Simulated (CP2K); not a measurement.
# RbF (SMILES [F][Rb]) at PBE/DZVP-MOLOPT-SR-GTH (core potential)

Aim: the vertical ionisation energy of RbF at PBE/DZVP-MOLOPT-SR-GTH (core potential), from 2 runs. 

The calculation is run with CP2K 2026.2.

1 further run of the same task is left out (set aside as unsound or not needed).

## 1. The structure to begin with

RbF: 2 atoms, total charge 0, spin state singlet. SMILES: `[F][Rb]`. Geometry: relaxed at PBE0-D4/def2-TZVP.

Bond lengths: F1–Rb2 2.340 Å.

## 2. A single-point energy at PBE/DZVP-MOLOPT-SR-GTH (core potential)

Input file mol.inp:

```
&GLOBAL
  PROJECT_NAME mol
  RUN_TYPE ENERGY
  PRINT_LEVEL MEDIUM
&END GLOBAL

&FORCE_EVAL
  METHOD QUICKSTEP
  &DFT
    BASIS_SET_FILE_NAME BASIS_MOLOPT
    POTENTIAL_FILE_NAME GTH_POTENTIALS
    &QS
      METHOD GPW
      EPS_DEFAULT 1.0E-10
    &END QS
    &MGRID
      CUTOFF 400
      REL_CUTOFF 50
      NGRIDS 4
    &END MGRID
    &POISSON
      PERIODIC NONE
      POISSON_SOLVER MULTIPOLE
    &END POISSON
    &SCF
      SCF_GUESS ATOMIC
      EPS_SCF 1.0E-06
      MAX_SCF 40
      &OT
        MINIMIZER DIIS
        PRECONDITIONER FULL_ALL
      &END OT
      &OUTER_SCF
        EPS_SCF 1.0E-06
        MAX_SCF 5
      &END OUTER_SCF
    &END SCF
    &XC
      &XC_FUNCTIONAL PBE
      &END XC_FUNCTIONAL
    &END XC
    &PRINT
      &MOMENTS
        PERIODIC F
        REFERENCE COM
        MAX_MOMENT 1
      &END MOMENTS
      &MO_CUBES
        NLUMO 1
        NHOMO -1
        WRITE_CUBE F
      &END MO_CUBES
      &HIRSHFELD OFF
      &END HIRSHFELD
    &END PRINT
  &END DFT
  &SUBSYS
    &CELL
      ABC 9.4 9.4 11.7
      PERIODIC NONE
    &END CELL
    &COORD
      F      0.000000     0.000000    -0.070970
      Rb     0.000000     0.000000     2.268560
    &END COORD
    &TOPOLOGY
      &CENTER_COORDINATES
      &END CENTER_COORDINATES
    &END TOPOLOGY
    &KIND F
      BASIS_SET DZVP-MOLOPT-SR-GTH-q7
      POTENTIAL GTH-PBE-q7
    &END KIND
    &KIND Rb
      BASIS_SET DZVP-MOLOPT-SR-GTH-q9
      POTENTIAL GTH-PBE-q9
    &END KIND
  &END SUBSYS
&END FORCE_EVAL
```

Run with:

```bash
OMP_NUM_THREADS=1 cp2k.psmp -i mol.inp -o mol.out
```

The log of the run:

```text
CP2K| version string:                                       CP2K version 2026.2
 CP2K| Input file name                                                   mol.inp

 GLOBAL| Basis set file name                                        BASIS_MOLOPT
 GLOBAL| Potential file name                                      GTH_POTENTIALS
 GLOBAL| Coordinate file name                                      __STD_INPUT__
 GLOBAL| Method name                                                        CP2K
 GLOBAL| Project name                                                        mol
 GLOBAL| Run type                                                         ENERGY
 GLOBAL| FFT library                                                       FFTW3
 GLOBAL| Diagonalization library                                       ScaLAPACK
 GLOBAL| Global print level                                               MEDIUM
 GLOBAL| Total number of message passing processes                             1
 GLOBAL| Number of threads for this process                                    1
 GLOBAL| CPU model name                                                  UNKNOWN

 CELL| Volume [angstrom^3]:                                          1033.812000
 CELL| Vector a [angstrom]:       9.400     0.000     0.000   |a| =     9.400000
 CELL| Vector b [angstrom]:       0.000     9.400     0.000   |b| =     9.400000
 CELL| Vector c [angstrom]:       0.000     0.000    11.700   |c| =    11.700000
 CELL| Angle (b,c), alpha [degree]:                                    90.000000
 CELL| Angle (a,c), beta  [degree]:                                    90.000000
 CELL| Angle (a,b), gamma [degree]:                                    90.000000
 CELL| Numerically orthorhombic:                                             YES
 CELL| Periodicity                                                          NONE

 GENERATE|  Preliminary Number of Bonds generated:                             0
 GENERATE|  Achieved consistency in connectivity generation.

 PW_GRID| Information for grid number                                          1
 PW_GRID| Cutoff [a.u.]                                                     23.3
 PW_GRID| spherical cutoff:                                                   NO
 PW_GRID|   Bounds   1              0      49                Points:          50
 PW_GRID|   Bounds   2              0      49                Points:          50
 PW_GRID|   Bounds   3              0      49                Points:          50
 PW_GRID| Volume element (a.u.^3)  0.5581E-01     Volume (a.u.^3)      6976.5093
 PW_GRID| Grid span                                                    HALFSPACE

 DFT| Spin restricted Kohn-Sham (RKS) calculation                            RKS
 DFT| Multiplicity                                                             1
 DFT| Number of spin states                                                    1
 DFT| Charge                                                                   0
 DFT| Self-interaction correction (SIC)                                       NO
 DFT| Cutoffs: density                                              1.000000E-10
 DFT|          gradient                                             1.000000E-10
 DFT|          tau                                                  1.000000E-10
 DFT|          cutoff_smoothing_range                               0.000000E+00
 DFT| XC density smoothing                                                  NONE
 DFT| XC derivatives                                                          PW

 FUNCTIONAL| PBE:

 QS| Method:                                                                 GPW
 QS| Density plane wave grid type                        NON-SPHERICAL FULLSPACE
 QS| Number of grid levels:                                                    4
 QS| Density cutoff [a.u.]:                                                200.0
 QS| Multi grid cutoff [a.u.]: 1) grid level                               200.0
 QS|                           2) grid level                                66.7
 QS|                           3) grid level                                22.2
 QS|                           4) grid level                                 7.4
 QS| Grid level progression factor:                                          3.0
 QS| Relative density cutoff [a.u.]:                                        25.0
 QS| Interaction thresholds: eps_pgf_orb:                                1.0E-05
 QS|                         eps_filter_matrix:                          0.0E+00
 QS|                         eps_core_charge:                            1.0E-12
 QS|                         eps_rho_gspace:                             1.0E-10
 QS|                         eps_rho_rspace:                             1.0E-10
 QS|                         eps_gvg_rspace:                             1.0E-05
 QS|                         eps_ppl:                                    1.0E-02
 QS|                         eps_ppnl:                                   1.0E-07

 ATOMIC KIND INFORMATION

  1. Atomic kind: F                                     Number of atoms:       1

     Orbital Basis Set                                     DZVP-MOLOPT-SR-GTH-q7

       Number of orbital shell sets:                                           1
       Number of orbital shells:                                               5
       Number of primitive Cartesian functions:                                5
[... 119 lines left out ...]
  Step     Update method      Time    Convergence         Total energy    Change
[... 1 line left out ...]
  Decoupling Energy:                                               0.0000792513
[... 1 line left out ...]
  Decoupling Energy:                                               0.0004676166
[... 1 line left out ...]
  Decoupling Energy:                                               0.0021997932
[... 1 line left out ...]
  Decoupling Energy:                                               0.0015405563
[... 1 line left out ...]
  Decoupling Energy:                                               0.0020722952
[... 1 line left out ...]
  Decoupling Energy:                                               0.0020307407
[... 1 line left out ...]
  Decoupling Energy:                                               0.0020266973
[... 1 line left out ...]
  Decoupling Energy:                                               0.0018719195
[... 1 line left out ...]
  Decoupling Energy:                                               0.0012027112
[... 1 line left out ...]
  Decoupling Energy:                                               0.0013884752
[... 1 line left out ...]
  Decoupling Energy:                                               0.0014935826
[... 1 line left out ...]
  Decoupling Energy:                                               0.0015956106
[... 1 line left out ...]
  Decoupling Energy:                                               0.0016123130
[... 1 line left out ...]
  Decoupling Energy:                                               0.0016167488
    14 OT DIIS     0.15E+00    1.5     0.00220745       -48.3775998442 -2.71E-04
  Decoupling Energy:                                               0.0016113574
    15 OT DIIS     0.15E+00    1.5     0.00195997       -48.3776371895 -3.73E-05
  Decoupling Energy:                                               0.0015989190
    16 OT DIIS     0.15E+00    1.6     0.00109844       -48.3776845084 -4.73E-05
  Decoupling Energy:                                               0.0015950566
    17 OT DIIS     0.15E+00    1.5     0.00054240       -48.3776953677 -1.09E-05
  Decoupling Energy:                                               0.0015859943
    18 OT DIIS     0.15E+00    1.6     0.00035038       -48.3777032771 -7.91E-06
  Decoupling Energy:                                               0.0015885112
    19 OT DIIS     0.15E+00    1.5     0.00019180       -48.3777040148 -7.38E-07
  Decoupling Energy:                                               0.0015871182
    20 OT DIIS     0.15E+00    1.5     0.00015697       -48.3777055267 -1.51E-06
  Decoupling Energy:                                               0.0015859103
    21 OT DIIS     0.15E+00    1.5     0.00007267       -48.3777061968 -6.70E-07
  Decoupling Energy:                                               0.0015862344
    22 OT DIIS     0.15E+00    1.5     0.00003784       -48.3777064621 -2.65E-07
  Decoupling Energy:                                               0.0015861915
    23 OT DIIS     0.15E+00    1.5     0.00004236       -48.3777065195 -5.74E-08
  Decoupling Energy:                                               0.0015862340
    24 OT DIIS     0.15E+00    1.4     0.00001322       -48.3777065490 -2.95E-08
  Decoupling Energy:                                               0.0015861769
    25 OT DIIS     0.15E+00    1.4     0.00000601       -48.3777065584 -9.45E-09
  Decoupling Energy:                                               0.0015861678
    26 OT DIIS     0.15E+00    1.4     0.00000374       -48.3777065602 -1.75E-09
  Decoupling Energy:                                               0.0015861537
    27 OT DIIS     0.15E+00    1.4     0.00000305       -48.3777065604 -2.41E-10
  Decoupling Energy:                                               0.0015861566
    28 OT DIIS     0.15E+00    1.4     0.00000153       -48.3777065606 -1.51E-10
  Decoupling Energy:                                               0.0015861659
    29 OT DIIS     0.15E+00    1.4     0.00000089       -48.3777065606 -6.26E-11

  *** SCF run converged in    29 steps ***

  Electronic density on regular grids:        -16.0000000076       -0.0000000076
  Core density on regular grids:               15.9999999989       -0.0000000011
  Total charge density on r-space grids:       -0.0000000087
  Total charge density g-space grids:          -0.0000000087

  Overlap energy of the core charge distribution:               0.00000000000000
  Self energy of the core charge distribution:               -110.94442891355496
  Core Hamiltonian energy:                                     28.45938598314958
  Hartree energy:                                              42.57252367725955
  Exchange-correlation energy:                                 -8.46518730747309

  Total energy:                                               -48.37770656061892

  outer SCF iter =    1 RMS gradient =   0.89E-06 energy =        -48.3777065606
  outer SCF loop converged in   1 iterations or   29 steps

 !-----------------------------------------------------------------------------!
                     Mulliken Population Analysis

 #  Atom  Element  Kind  Atomic population                           Net charge
       1     F        1          7.695202                             -0.695202
       2     Rb       2          8.304798                              0.695202
 # Total charge                             16.000000                  0.000000

 !-----------------------------------------------------------------------------!

 ELECTRIC/MAGNETIC MOMENTS
  Reference Point [Bohr]              8.88171282      8.88171282     12.46140980
  Charges
    Electronic=    -16.00000000    Core=    16.00000000    Total=     0.00000000
  Dipoles are based on the traditional operator.
  Dipole moment [Debye]
    X= -0.6814347E-05 Y=  0.5198798E-05 Z=  0.8070670E+01  Total=      8.0706701

  Eigenvalues of the occupied subspace spin            1
 ---------------------------------------------
      -1.15253517     -0.84205901     -0.56836105     -0.56836101
      -0.55224877     -0.16424921     -0.16424912     -0.16256856
 Fermi Energy [eV] :   -4.423715

  Using OT eigensolver for additional unoccupied orbitals spin            1
  Lowest Eigenvalues of the unoccupied subspace spin            1
 -----------------------------------------------------
 OT| Eigensolver reached convergence in 57 iterations
      -0.05408910

 HOMO - LUMO gap [eV] :    2.951876

 ENERGY| Total FORCE_EVAL ( QS ) energy [hartree]            -48.377706560618918

 MEMORY| Estimated peak process memory [MiB]                                 863

 -------------------------------------------------------------------------------
 ----                             MULTIGRID INFO                            ----
 -------------------------------------------------------------------------------
 count for grid        1:           9205          cutoff [a.u.]          200.00
 count for grid        2:           4821          cutoff [a.u.]           66.67
 count for grid        3:           2567          cutoff [a.u.]           22.22
 count for grid        4:           1734          cutoff [a.u.]            7.41
 total gridlevel count  :          18327

 -------------------------------------------------------------------------------
 -                                                                             -
 -                                T I M I N G                                  -
 -                                                                             -
 -------------------------------------------------------------------------------
 SUBROUTINE                       CALLS  ASD         SELF TIME        TOTAL TIME
                                MAXIMUM       AVERAGE  MAXIMUM  AVERAGE  MAXIMUM
 CP2K                                 1  1.0    0.076    0.076   44.074   44.074
 qs_energies                          1  2.0    0.000    0.000   43.528   43.528
 scf_env_do_scf                       1  3.0    0.000    0.000   42.889   42.889
 scf_env_do_scf_inner_loop           29  4.0    0.003    0.003   41.472   41.472
 qs_ks_update_qs_env                 30  5.0    0.000    0.000   37.540   37.540
 rebuild_ks_matrix                   29  6.0    0.000    0.000   37.539   37.539
 qs_ks_build_kohn_sham_matrix        29  7.0    0.004    0.004   37.539   37.539
 qs_vxc_create                       29  8.0    0.001    0.001   31.068   31.068
 xc_vxc_pw_create                    29  9.0    0.301    0.301   31.068   31.068
 fft_wrap_pw1pw2                    499 10.3    0.010    0.010   23.093   23.093
 fft_wrap_pw1pw2_200                322 11.8    0.128    0.128   22.238   22.238
 xc_rho_set_and_dset_create          29 10.0    0.200    0.200   20.523   20.523
 xc_functional_eval                  29 11.0    0.000    0.000   15.254   15.254
 pbe_lda_eval                        29 12.0   15.254   15.254   15.254   15.254
 xc_pw_derive                       174 11.0    0.002    0.002   13.393   13.393
 -------------------------------------------------------------------------------

 -------------------------------------------------------------------------------
```

It took 44 s on 1 thread of Arm Neoverse V1, shared host; peak memory 0.84 GiB.

(Continued in part 2 of 2.)
